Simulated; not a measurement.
# TaBiBr5: which structure is lowest, part 2 of 3

Aim: relax 2 candidate structures of TaBiBr5 by the same steps and rank them by energy.

DFT PBE, scalar-relativistic, plane waves, PAW. The steps go on from the part before.

### 4 Full relaxation (candidate A)

Input file input.yaml:

```yaml
crystal:
  lattice:
    - [4.8234491368, 0.0, 0.0]
    - [0.0, 4.8234491368, 0.0]
    - [0.0, 0.0, 8.2544390624]
  atoms:
    - { symbol: Ta, position: [0.0, 0.0, 0.0], spin: 2.37 }
    - { symbol: Bi, position: [0.0, 0.0, 0.5], spin: 0.16 }
    - { symbol: Br, position: [0.5, 0.5, 0.0] }
    - { symbol: Br, position: [0.0, 0.5, 0.2767663101] }
    - { symbol: Br, position: [0.5, 0.0, 0.2767663101] }
    - { symbol: Br, position: [0.0, 0.5, 0.7232336899] }
    - { symbol: Br, position: [0.5, 0.0, 0.7232336899] }
basis:
  ecutwfc: 420
kpoints:
  mp_grid: { grid: [8, 8, 6] }
hamiltonian:
  xc: pbe
scf:
  occupations: { method: gaussian, width: 0.1 }
output:
  forces: true
  stress: true
  eigenvalues: true
  populations: true
magnetization:
  spin_polarized: true
relax:
  adjacent_minimum: "off"
  f_tol: 0.01
  max_steps: 80
  cell: { stress_tol: 0.05 }
```

The run is started by

```console
> dft run input.yaml --threads 1 --pin off --max-ram 2560MiB --backend cpu --events-out ev --progress --plain --runs-dir out
```

The log of the run:

```text
Warning: RAYON_NUM_THREADS=1 ignored (pool sized by the plan → 1); use --threads N
Engine: dft, x86_64-unknown-linux-gnu
Pseudopotentials: kind: paw
Pseudopotential: Ta, paw, valence charge 13, recommended cutoff 420 eV (normal), Ta.paw
Pseudopotential: Bi, paw, valence charge 15, recommended cutoff 420 eV (normal), Bi.paw
Pseudopotential: Br, paw, valence charge 7, recommended cutoff 420 eV (normal), Br.paw
Functional definition: PBE
  parameter kappa = 0.804
  parameter beta = 0.06672455060314922
  exchange = pbe_x(kappa = kappa, mu = beta*pi^2/3)
  correlation = pbe_c(beta = beta)
Crystal: 7 atoms, lattice volume = 192.045 Å³
Basis set: ecut = 420 eV, 3695 PW (Γ), exchange–correlation on 72×72×120 points (8 copies of the dense FFT grid, shifted against one another)
Bands: 40, of which v1, the nominal top of the filled ones, is band 32 counted from 1 (31 counted from 0)
Symmetry: 16 space group operations
Space group: P4/mmm (ITA 123), of the structure as read, at distance tolerance 5.8e-5 Å
Magnetic group: BNS 123.339 (UNI 999), of the structure as read, at distance tolerance 5.8e-5 Å
k-points: 60 of 384
Non-local potential: Ta, projectors of the file, l = 0: 3, l = 1: 2, l = 2: 2, l = 3: 1
Non-local potential: Bi, projectors of the file, l = 0: 2, l = 1: 2, l = 2: 2, l = 3: 2
Non-local potential: Br, projectors of the file, l = 0: 2, l = 1: 2, l = 2: 2
PAW form: soft (Blöchl's): semilocal exchange-correlation on the pseudo side does not see the compensation charge
PAW one-centre angular grid: Ta, 590 points (default); XC on 64 Gauss nodes
PAW one-centre angular grid: Bi, 590 points (default); XC on 64 Gauss nodes
PAW one-centre angular grid: Br, 110 points (default); XC on 64 Gauss nodes
Initial density: superposition of atomic densities (chi_scale 0.1, normalization cell, long waves kept (reshape's long-wave potential 0.13 eV rms))
Starting moments: Σ|m| = 2.53 μB on 2 of 7 sites
Initial wavefunctions: pseudopotential atomic-orbital guess
Functional: x = pbe(κ = 0.804, μ = 0.2195149727645171), c = pbe(β = 0.06672455060314922)
SCF iter   1: F=—  HF=-36242.577448 eV  |F-HF|=—  |Δ(HF+E_count)|=         —  Δρ=1.53e-2 (↑1.53e-2 ↓1.09e-2)  dr2=4.14e0  dr2_m=4.13e-2  M=2.755 μB ∫|m|=2.957 μB  β_m=0.30  ethr=3.10e-3  ⟨swp⟩=8.5  Hψ=22949  notcnv=0
Mixer restart at iter 1: flushing history
preconditioner: auto → Kerker (q_TF=auto, 2.266 Å⁻¹)  [metal: Δε(μ)=0.000 eV  Ē_g=7.619 eV  σ=0.100 eV  W_gap=0.00  n_scr=36 (ndim 8)  ℏωp=18.0 eV  f_vac=0.024  D(μ)=6.58/eV (n_scr^D=46)]
spin=Collinear: Kerker preconditioning applied to the charge; magnetization (m = ρ↑ − ρ↓) channel mixes plain (no charge-response kernel on spin).
SCF iter   2: F=—  HF=-36242.724713 eV  |F-HF|=—  |Δ(HF+E_count)|=   1.47e-1  Δρ=1.17e-2 (↑1.17e-2 ↓8.30e-3)  dr2=2.82e0  dr2_m=2.74e-2  M=2.816 μB ∫|m|=3.059 μB  β_m=0.65  ethr=3.10e-3  ⟨swp⟩=1.6  Hψ=5972  notcnv=0  defer=24
SCF iter   3: F=—  HF=-36242.461821 eV  |F-HF|=—  |Δ(HF+E_count)|=   2.63e-1  Δρ=3.43e-3 (↑3.43e-3 ↓2.39e-3)  dr2=2.01e-1  dr2_m=4.37e-3  M=2.894 μB ∫|m|=3.342 μB  β_m=0.82  ethr=3.10e-3  ⟨swp⟩=3.1  Hψ=9317  notcnv=0  defer=102
SCF iter   4: F=—  HF=-36242.533934 eV  |F-HF|=—  |Δ(HF+E_count)|=         —  Δρ=1.94e-3 (↑1.94e-3 ↓9.06e-4)  dr2=3.28e-2  dr2_m=9.29e-4  M=2.813 μB ∫|m|=3.274 μB  β_m=0.82  ethr=3.19e-4  ⟨swp⟩=2.5  Hψ=8411  notcnv=0  defer=98
Mixer restart at iter 4: flushing history
SCF iter   5: F=—  HF=-36242.537547 eV  |F-HF|=—  |Δ(HF+E_count)|=   3.61e-3  Δρ=7.22e-4 (↑7.22e-4 ↓6.26e-4)  dr2=7.00e-3  dr2_m=7.83e-5  M=2.814 μB ∫|m|=3.283 μB  β_m=0.91  ethr=5.20e-5  ⟨swp⟩=1.7  Hψ=5468  notcnv=0  defer=98
SCF iter   6: F=—  HF=-36242.540021 eV  |F-HF|=—  |Δ(HF+E_count)|=   2.47e-3  Δρ=6.75e-4 (↑6.75e-4 ↓1.86e-4)  dr2=4.03e-3  dr2_m=1.82e-4  M=2.829 μB ∫|m|=3.315 μB  β_m=0.96  ethr=1.11e-5  ⟨swp⟩=2.2  Hψ=6876  notcnv=0  defer=98
SCF iter   7: F=—  HF=-36242.540686 eV  |F-HF|=—  |Δ(HF+E_count)|=   6.65e-4  Δρ=1.56e-4 (↑1.56e-4 ↓1.24e-4)  dr2=6.54e-4  dr2_m=3.27e-6  M=2.829 μB ∫|m|=3.313 μB  β_m=0.98  ethr=6.39e-6  ⟨swp⟩=1.7  Hψ=5138  notcnv=0  defer=99
SCF iter   8: F=—  HF=-36242.540942 eV  |F-HF|=—  |Δ(HF+E_count)|=   2.56e-4  Δρ=7.16e-5 (↑7.16e-5 ↓5.63e-5)  dr2=1.61e-4  dr2_m=1.26e-6  M=2.829 μB ∫|m|=3.313 μB  β_m=0.99  ethr=1.04e-6  ⟨swp⟩=2.0  Hψ=6254  notcnv=0  defer=99
SCF iter   9: F=—  HF=-36242.541022 eV  |F-HF|=—  |Δ(HF+E_count)|=   8.06e-5  Δρ=5.56e-5 (↑5.56e-5 ↓2.61e-5)  dr2=5.92e-5  dr2_m=1.05e-6  M=2.829 μB ∫|m|=3.313 μB  β_m=0.99  ethr=2.56e-7  ⟨swp⟩=2.0  Hψ=6485  notcnv=0  defer=99
SCF iter  10: F=—  HF=-36242.541041 eV  |F-HF|=—  |Δ(HF+E_count)|=   1.81e-5  Δρ=3.17e-5 (↑3.17e-5 ↓1.02e-5)  dr2=1.03e-5  dr2_m=3.05e-7  M=2.829 μB ∫|m|=3.313 μB  β_m=1.00  ethr=9.40e-8  ⟨swp⟩=2.0  Hψ=6330  notcnv=0  defer=99
SCF iter  11: F=—  HF=-36242.541043 eV  |F-HF|=—  |Δ(HF+E_count)|=   2.12e-6  Δρ=5.45e-6 (↑5.45e-6 ↓4.68e-6)  dr2=5.56e-7  dr2_m=8.07e-9  M=2.828 μB ∫|m|=3.312 μB  β_m=1.00  ethr=1.64e-8  ⟨swp⟩=2.0  Hψ=6534  notcnv=0  defer=99
SCF iter  12: F=—  HF=-36242.541043 eV  |F-HF|=—  |Δ(HF+E_count)|=   2.28e-7  Δρ=2.72e-6 (↑2.72e-6 ↓1.69e-6)  dr2=1.25e-7  dr2_m=1.90e-9  M=2.828 μB ∫|m|=3.312 μB  β_m=1.00  ethr=8.82e-10  ⟨swp⟩=2.0  Hψ=6864  notcnv=0  defer=99
SCF iter  13: F=-36242.541043 eV  HF=-36242.541043 eV  |F-HF|=2.04e-8  |Δ(HF+E_count)|=   3.15e-8  Δρ=1.75e-6 (↑1.75e-6 ↓4.71e-7)  dr2=2.54e-8  dr2_m=1.24e-9  M=2.828 μB ∫|m|=3.312 μB  ethr=1.59e-10  ⟨swp⟩=9.5  Hψ=21018  notcnv=0
SCF 1 converged in 13 iterations: F = -36242.541043 eV  dr2 = 2.54e-8
relax step   1: F+E_penalty+E_count = -36242.54104286 eV  Δ(F+E_penalty+E_count) = +0.000e0 eV  max|allowed force component| = 4.395e-3 eV/Å  Δτ_max = 0.0000 Å  P = -0.051 GPa  Ω = 192.045 Å³  (13 SCF iters, dr2 threshold 1.00e-7 eV, accepted)
Crystal: 7 atoms, lattice volume = 191.776 Å³
Initial density: handed on by an earlier stage of this run
Starting moments: Σ|m| = 2.53 μB on 2 of 7 sites; this step starts from the density that it was given
Initial wavefunctions: those handed on with the density
iter 1 solved again at ethr=2.21e-8 eV; its pass at ethr=3.10e-3 eV (dr2=1.39e-5 eV) is discarded
SCF iter   1: F=—  HF=-36242.541103 eV  |F-HF|=—  |Δ(HF+E_count)|=         —  Δρ=5.46e-5 (↑5.24e-5 ↓5.46e-5)  dr2=1.02e-5  dr2_m=3.43e-6  M=2.828 μB ∫|m|=3.310 μB  β_m=0.65  ethr=2.21e-8  ⟨swp⟩=3.0  Hψ=25753  notcnv=0
preconditioner: auto → Kerker (q_TF=auto, 2.081 Å⁻¹)  [metal: Δε(μ)=0.007 eV  Ē_g=7.907 eV  σ=0.100 eV  W_gap=0.04  n_scr=36 (ndim 8)  ℏωp=18.0 eV  f_vac=0.031  D(μ)=4.63/eV (n_scr^D=36)]
spin=Collinear: Kerker preconditioning applied to the charge; magnetization (m = ρ↑ − ρ↓) channel mixes plain (no charge-response kernel on spin).
SCF iter   2: F=—  HF=-36242.541141 eV  |F-HF|=—  |Δ(HF+E_count)|=   3.79e-5  Δρ=2.47e-5 (↑2.47e-5 ↓2.37e-5)  dr2=4.23e-6  dr2_m=5.71e-7  M=2.828 μB ∫|m|=3.311 μB  β_m=0.65  ethr=1.61e-8  ⟨swp⟩=1.5  Hψ=5009  notcnv=0
SCF iter   3: F=—  HF=-36242.541141 eV  |F-HF|=—  |Δ(HF+E_count)|=   5.37e-7  Δρ=5.79e-6 (↑5.52e-6 ↓5.79e-6)  dr2=4.73e-7  dr2_m=1.80e-8  M=2.828 μB ∫|m|=3.311 μB  β_m=0.82  ethr=6.71e-9  ⟨swp⟩=2.1  Hψ=6887  notcnv=0
SCF iter   4: F=—  HF=-36242.541141 eV  |F-HF|=—  |Δ(HF+E_count)|=   4.00e-7  Δρ=3.99e-6 (↑3.99e-6 ↓1.63e-6)  dr2=1.20e-7  dr2_m=6.14e-9  M=2.828 μB ∫|m|=3.311 μB  β_m=0.91  ethr=7.50e-10  ⟨swp⟩=2.2  Hψ=7780  notcnv=0
SCF iter   5: F=—  HF=-36242.541141 eV  |F-HF|=—  |Δ(HF+E_count)|=   1.52e-7  Δρ=2.24e-6 (↑2.24e-6 ↓1.11e-6)  dr2=5.12e-8  dr2_m=1.16e-9  M=2.828 μB ∫|m|=3.311 μB  β_m=0.96  ethr=1.90e-10  ⟨swp⟩=2.0  Hψ=7753  notcnv=0
SCF iter   6: F=—  HF=-36242.541141 eV  |F-HF|=—  |Δ(HF+E_count)|=   1.51e-8  Δρ=6.29e-7 (↑6.29e-7 ↓4.82e-7)  dr2=4.20e-9  dr2_m=1.55e-10  M=2.828 μB ∫|m|=3.311 μB  β_m=0.98  ethr=8.12e-11  ⟨swp⟩=2.0  Hψ=8456  notcnv=0
SCF iter   7: F=—  HF=-36242.541141 eV  |F-HF|=—  |Δ(HF+E_count)|=   2.63e-9  Δρ=5.52e-7 (↑5.52e-7 ↓1.70e-7)  dr2=2.64e-9  dr2_m=1.27e-10  M=2.828 μB ∫|m|=3.311 μB  β_m=0.99  ethr=6.66e-12  ⟨swp⟩=2.0  Hψ=8041  notcnv=0
SCF iter   8: F=—  HF=-36242.541141 eV  |F-HF|=—  |Δ(HF+E_count)|=   2.14e-9  Δρ=3.28e-7 (↑3.28e-7 ↓9.79e-8)  dr2=1.10e-9  dr2_m=4.03e-11  M=2.828 μB ∫|m|=3.311 μB  β_m=0.99  ethr=4.20e-12  ⟨swp⟩=2.2  Hψ=6518  notcnv=0
SCF iter   9: F=-36242.541141 eV  HF=-36242.541141 eV  |F-HF|=6.84e-10  |Δ(HF+E_count)|=   1.21e-9  Δρ=2.82e-7 (↑2.82e-7 ↓7.98e-8)  dr2=8.18e-10  dr2_m=2.33e-11  M=2.828 μB ∫|m|=3.311 μB  ethr=1.75e-12  ⟨swp⟩=2.0  Hψ=14299  notcnv=0
SCF 2 converged in 9 iterations: F = -36242.541141 eV  dr2 = 8.18e-10
relax step   2: F+E_penalty+E_count = -36242.54114124 eV  Δ(F+E_penalty+E_count) = -9.838e-5 eV  max|allowed force component| = 1.977e-3 eV/Å  Δτ_max = 0.0014 Å  P = +0.001 GPa  Ω = 191.776 Å³  energy of the carried Pulay correction = +3.707e-5 eV  (9 SCF iters, dr2 threshold 8.88e-9 eV, accepted)
Initial wavefunctions: pseudopotential atomic-orbital guess (no wavefunctions were taken with the density)
iter 1 solved again at ethr=2.65e-7 eV; its pass at ethr=3.10e-3 eV (dr2=1.67e-4 eV) is discarded
SCF iter   1: F=—  HF=-36242.541062 eV  |F-HF|=—  |Δ(HF+E_count)|=         —  Δρ=9.58e-7 (↑8.77e-7 ↓9.58e-7)  dr2=1.29e-9  dr2_m=4.82e-11  M=2.828 μB ∫|m|=3.311 μB  β_m=0.65  ethr=2.65e-7  ⟨swp⟩=4.1  Hψ=38602  notcnv=0
eigensolver tolerance schedule: the retry pair's looser diagonalisation over-reported the residual by 129034.53 of it (diagonalisation noise at an unbounded share of the residual, at the tolerance the schedule requests for it); recorded, not acted on — ethr = c·dr2/N_el stays at c = 1.0e-1
preconditioner: auto → Kerker (q_TF=auto, 2.081 Å⁻¹)  [metal: Δε(μ)=0.007 eV  Ē_g=7.908 eV  σ=0.100 eV  W_gap=0.04  n_scr=36 (ndim 8)  ℏωp=18.0 eV  f_vac=0.031  D(μ)=4.63/eV (n_scr^D=36)]
spin=Collinear: Kerker preconditioning applied to the charge; magnetization (m = ρ↑ − ρ↓) channel mixes plain (no charge-response kernel on spin).
SCF iter   2: F=—  HF=-36242.541100 eV  |F-HF|=—  |Δ(HF+E_count)|=   3.81e-5  Δρ=3.28e-7 (↑2.96e-7 ↓3.28e-7)  dr2=3.30e-10  dr2_m=1.78e-11  M=2.828 μB ∫|m|=3.311 μB  β_m=0.48  ethr=2.05e-12  ⟨swp⟩=5.0  Hψ=16134  notcnv=0
SCF iter   3: F=—  HF=-36242.541100 eV  |F-HF|=—  |Δ(HF+E_count)|=  1.09e-10  Δρ=2.05e-7 (↑1.82e-7 ↓2.05e-7)  dr2=1.56e-10  dr2_m=5.50e-12  M=2.828 μB ∫|m|=3.311 μB  β_m=0.74  ethr=1.00e-12  ⟨swp⟩=1.0  Hψ=4800  notcnv=0
SCF iter   4: F=-36242.541100 eV  HF=-36242.541100 eV  |F-HF|=3.64e-11  |Δ(HF+E_count)|=  1.02e-10  Δρ=9.80e-8 (↑9.80e-8 ↓3.07e-8)  dr2=5.57e-11  dr2_m=4.80e-12  M=2.828 μB ∫|m|=3.311 μB  ethr=1.00e-12  ⟨swp⟩=5.9  Hψ=20127  notcnv=0
SCF 3 converged in 4 iterations: F = -36242.541100 eV  dr2 = 5.57e-11
relax step   3: F+E_penalty+E_count = -36242.54109982 eV  Δ(F+E_penalty+E_count) = +4.142e-5 eV  max|allowed force component| = 1.976e-3 eV/Å  Δτ_max = 0.0000 Å  P = +0.001 GPa  Ω = 191.776 Å³  stress off target by 9.28e-3 GPa  SCF on the basis re-selected at this cell (its energy is not comparable with the rows above)  (4 SCF iters)
basis re-selected at this cell: Δ(F+E_penalty+E_count) = +4.142e-5 eV, ΔP = +0.000 GPa vs the last step (what re-selecting the basis moved, of the pressure what is left beyond the Pulay correction that the steps carried, after the strain that the cell walked since its last selection, with what the two solves' SCF thresholds leave and, on support functions, any second-order correction that the steps lacked; it is no measure of the basis error at this ecutwfc). This SCF's stress stands 9.28e-3 GPa from its target on what of the cell is left free (relax.cell.stress_tol is 5.00e-2 GPa) and its largest allowed force component is 1.98e-3 eV/Å (relax.f_tol is 1.00e-2 eV/Å): within both
SCF converged after 4 iterations
Magnetization: 2.8276 μB (32.9138 up, 30.0862 down)
Absolute magnetization: 3.3106 μB (∫|ρ↑−ρ↓|, with the PAW one-centre terms)
Spin contamination: 0.1011 ħ² per cell (⟨S²⟩ above its minimum at these occupations)
Per-site moments (μB) at R_I (Å): [(2.1500887580948826, 1.3693799931320667), (0.16621388757347344, 1.2517622240831914), (-0.1074443293295307, 1.3693799931320667), (-0.023542897854283457, 1.2517622240831914), (-0.023542897854283196, 1.2517622240831914), (-0.023542897854283384, 1.2517622240831918), (-0.023542897854283124, 1.2517622240831918)]
Free energy (F): -36242.541100 eV
Harris-Foulkes:  -36242.541100 eV  (|F-HF|=3.64e-11)
Internal energy: -36242.517943 eV  (E = F + TS)
E sigma→0 (E₀):  -36242.529521 eV
Entropy (-TS):   -0.023157 eV (-3.308 meV/atom)
Fermi energy:    7.243695 eV
--- Per-component energies (eV) ---
  E_band       = -402.821391
  E_kinetic    = 1328.066893
  E_local      = -3576.168857  (includes V_loc(G=0)·N_el)
  E_nonlocal   = 927.658558
  E_hartree    = 1116.356089
  E_xc         = -1686.416498
  E_vxc        = -858.720316  (∫ρ·V_xc dr)
  E_paw        = -30292.545819  (= ΣΔE_a)
  E_vpaw       = -456.369600  (= ΣTr[D̂ρ^β])
  E_aug_tail   = -0.000266  (compensation charges beyond the density's cutoff)
  E_ewald      = -4059.468042
  E_smearing   = -0.023157  (= −TS)
  E_closure    = 0.000000  (closes the sum)
  Σ components = -36242.541100   (vs F -36242.541100, Δ=0.00e0)
--- Forces (eV/Å), atoms counted from 1 ---
  atom   1  Ta     0.00000000     0.00000000     0.00000000
  atom   2  Bi     0.00000000    -0.00000000     0.00000000
  atom   3  Br     0.00000000    -0.00000000     0.00000000
  atom   4  Br     0.00000000     0.00000000    -0.00197570
  atom   5  Br     0.00000000     0.00000000    -0.00197570
  atom   6  Br     0.00000000     0.00000000     0.00197570
  atom   7  Br     0.00000000     0.00000000     0.00197570
  max |Σ_I F_I| component: 3.47e-17 eV/Å
--- Stress (GPa, compression-positive) ---
        0.006558       0.000000       0.000000
        0.000000       0.006558       0.000000
        0.000000       0.000000      -0.009277
  P = ⅓ Tr σ = 0.0013 GPa (0.013 kbar)
--- Band table (eV; the first three rows and the last of 120) ---
  k-point 0 ↑: bands = ["-62.5542", "-29.1241", "-29.1098", "-29.1098", "-16.7033", "-16.6887", "-16.6845", "-16.6845", "-16.6810", "-8.8005", "-8.1818", "-7.3049", "-7.1728", "-6.9578", "-3.5545", "2.0442", "2.0442", "2.8992", "2.8992", "2.9975", "3.1223", "3.4324", "4.3463", "4.3463", "5.1088", "5.7448", "5.7448", "5.9890", "6.0235", "6.0235", "6.2923", "6.7094", "6.9260", "7.0821", "7.4804", "7.4804", "7.7027", "8.4429", "8.4429", "12.2984"]
  k-point 1 ↑: bands = ["-62.5542", "-29.1241", "-29.1098", "-29.1098", "-16.7033", "-16.6887", "-16.6845", "-16.6845", "-16.6810", "-8.7753", "-8.2309", "-7.2997", "-7.1784", "-6.9263", "-3.5654", "2.0483", "2.0483", "2.8655", "2.8655", "2.9501", "3.2124", "3.5113", "4.4433", "4.4433", "4.9254", "5.6849", "5.6849", "5.8590", "6.0798", "6.0798", "6.2725", "6.6755", "6.7095", "7.1747", "7.1747", "7.2048", "8.2637", "8.7517", "8.7517", "12.2989"]
  k-point 2 ↑: bands = ["-62.5542", "-29.1241", "-29.1098", "-29.1098", "-16.7033", "-16.6887", "-16.6845", "-16.6845", "-16.6810", "-8.7094", "-8.3406", "-7.2875", "-7.1914", "-6.8670", "-3.5873", "2.0570", "2.0570", "2.8041", "2.8041", "2.9072", "3.3505", "3.7401", "4.5237", "4.6608", "4.6608", "5.5835", "5.5835", "5.6266", "6.0161", "6.1613", "6.1613", "6.7096", "6.7309", "6.7423", "6.7423", "7.4146", "9.1325", "9.1842", "9.1842", "11.8896"]
  k-point 59 ↓: bands = ["-61.6602", "-27.8916", "-27.8589", "-27.8589", "-16.6491", "-16.6491", "-16.6414", "-16.6404", "-16.6386", "-7.8587", "-7.8587", "-7.6570", "-7.6570", "-7.1403", "-4.3341", "0.8317", "2.3521", "2.6141", "2.6141", "2.9730", "2.9730", "3.3313", "3.4802", "5.5390", "5.5983", "6.0746", "6.0746", "6.1010", "6.4737", "6.5516", "7.3694", "8.0337", "8.0337", "8.5348", "8.8615", "9.1551", "10.0943", "10.0943", "10.9979", "12.7971"]
--- Relaxed structure (2 steps of the walk, 2 accepted, 1 SCFs on fresh bases) ---
  F+E_penalty+E_count = -36242.54109982 eV   max|allowed force component| = 1.976e-3 eV/Å   (the final SCF, on the basis selected at the relaxed cell)
  cell:  # Å, volume = 191.7763 Å³
    - [4.8204303547008776, 2.0126760458717443e-35, 0.0]
    - [0.0, 4.8204303547008776, 0.0]
    - [0.0, 0.0, 8.253219393688273]
  atoms:
    - { symbol: Ta, position: [-1.9964240212398585e-35, 8.912607237677938e-37, 0.0] }
    - { symbol: Bi, position: [9.982120106199292e-36, 8.912607237677938e-37, 0.5] }
    - { symbol: Br, position: [0.5, 0.5, 0.0] }
    - { symbol: Br, position: [1.746871018584876e-35, 0.5, 0.27659921605745] }
    - { symbol: Br, position: [0.5, -5.347564342606763e-36, 0.27659921605745] }
    - { symbol: Br, position: [1.4973180159298938e-35, 0.5, 0.7234007839425501] }
    - { symbol: Br, position: [0.5, -4.0997993293318515e-36, 0.7234007839425501] }
--- Löwdin populations: 7 sites ---
  site symbol       q [e]    m [muB]
     0     Ta     12.1924     2.7011
     1     Bi     14.2252     0.3149
     2     Br      7.3170    -0.1298
     3     Br      7.2353    -0.0325
     4     Br      7.2353    -0.0325
     5     Br      7.2353    -0.0325
     6     Br      7.2353    -0.0325
  spilling = 0.005150 (of n_electrons = 63.000000)
```

Run time: 98 s. Hardware: 1 thread of Intel Xeon 6975P-C (Granite Rapids), shared host; peak memory 0.98 GiB.

The steps of the relaxation:

| step | energy from step 1 (eV/cell) | largest force component (eV/Å) | pressure (GPa) | volume (Å³) |
| --- | --- | --- | --- | --- |
| 1 | 0.0000 | 0.0044 | -0.05 | 192.04 |
| 2 | -0.0001 | 0.0020 | 0.00 | 191.78 |
| 3 | -0.0001 | 0.0020 | 0.00 | 191.78 |

Step 1 is the start. Step 3 repeats the geometry before it on a plane-wave basis chosen anew for that cell, so its energy need not be comparable with the rows above.

|  | before | after | change |
| --- | --- | --- | --- |
| a (Å) | 4.823 | 4.820 | -0.1 % |
| b (Å) | 4.823 | 4.820 | -0.1 % |
| c (Å) | 8.254 | 8.253 | 0.0 % |
| volume (Å³/atom) | 27.43 | 27.40 | -0.1 % |
| shortest distance (Å) | 3.035 | 3.035 | 0.0 % |
| space group (0.01 Å) | P4/mmm | P4/mmm | same |

Forces and stress were held to the start's 16 operations: a distortion of lower symmetry was not tested.

By site:

| atom | moment in the atom's sphere (μB) | Löwdin electrons |
| --- | --- | --- |
| Ta1 | 2.15 | 12.19 |
| Bi2 | 0.17 | 14.23 |
| Br3 | -0.11 | 7.32 |
| Br4 | -0.02 | 7.24 |
| Br5 | -0.02 | 7.24 |
| Br6 | -0.02 | 7.24 |
| Br7 | -0.02 | 7.24 |

The Löwdin counts miss 0.32 of the 63 electrons, which the atomic orbitals do not span, so they are no charges.

### 5 The same system, input altered

Input file input.yaml:

```yaml
crystal:
  lattice:
    - [4.8204303547, 0.0, 0.0]
    - [0.0, 4.8204303547, 0.0]
    - [0.0, 0.0, 8.2532193937]
  atoms:
    - { symbol: Ta, position: [0.0, 0.0, 0.0], spin: 2.37 }
    - { symbol: Bi, position: [0.0, 0.0, 0.5], spin: 0.16 }
    - { symbol: Br, position: [0.5, 0.5, 0.0] }
    - { symbol: Br, position: [0.0, 0.5, 0.2765992161] }
    - { symbol: Br, position: [0.5, 0.0, 0.2765992161] }
    - { symbol: Br, position: [0.0, 0.5, 0.7234007839] }
    - { symbol: Br, position: [0.5, 0.0, 0.7234007839] }
basis:
  ecutwfc: 420
kpoints:
  mp_grid: { grid: [8, 8, 6] }
hamiltonian:
  xc: pbe
  hubbard: { sites: [{ species: Ta, l: f, u_eff: 30.0 }] }
scf:
  occupations: { method: gaussian, width: 0.1 }
  max_iter: 80
output:
  forces: true
  eigenvalues: true
  stress: true
magnetization:
  spin_polarized: true
```

The run is started by

```console
> dft run input.yaml --threads 1 --pin off --max-ram 2560MiB --backend cpu --events-out ev --progress --plain --runs-dir out
```

The log of the run:

```text
Error: inconsistent input (hamiltonian.hubbard.sites[].l, hamiltonian.hubbard.sites[].shell): hamiltonian.hubbard: the Ta pseudopotential carries no l=3 pseudo-atomic shell — pick an l its table provides
```

Run time: 0.13 s. Hardware: 1 thread of Intel Xeon 6975P-C (Granite Rapids), shared host; peak memory 0.11 GiB.

### 6 Reading the log

The program refused the input before any cycle. Its message: «inconsistent input (hamiltonian.hubbard.sites[].l, hamiltonian.hubbard.sites[].shell): hamiltonian.hubbard: the Ta pseudopotential carries no l=3 pseudo-atomic shell — pick an l its table provides»

In the input, hamiltonian.hubbard.sites is [{species: Ta, l: f, u_eff: 30.0}]. The Hubbard term names a species or shell that the system's potentials don't have.

Remedy: delete hamiltonian.hubbard.sites.

### 7 Candidate B: ZnPd5Se type (P4/mmm, No. 123)

Symmetry: P4/mmm, No. 123, tetragonal system. The conventional cell has a = 4.778 Å, b = 4.778 Å, c = 8.393 Å, α = 90.00°, β = 90.00°, γ = 90.00°. Around Ta (site symmetry 4/mmm) lie 12 Br at 3.31 to 3.38 Å. Bi (site symmetry 4/mmm) has 8 Br at 3.05 Å in its first shell of neighbours. Around Br (site symmetry 2mm) lie 2 Bi at 3.05 Å and 2 Ta at 3.31 Å. Around Br (site symmetry 4/mmm) lie 8 Br at 3.31 Å and 4 Ta at 3.38 Å.

```
Ta Bi Br
1.0
     4.77839    0.00000    0.00000
     0.00000    4.77839    0.00000
     0.00000    0.00000    8.39254
Ta Bi Br
1 1 5
Direct
  0.50000 0.50000 0.00000
  0.00000 0.00000 0.50000
  0.50000 0.00000 0.72620
  0.00000 0.50000 0.72620
  0.50000 0.00000 0.27380
  0.00000 0.50000 0.27380
  0.00000 0.00000 0.00000
```

(Part 2 of 3 ends here.)
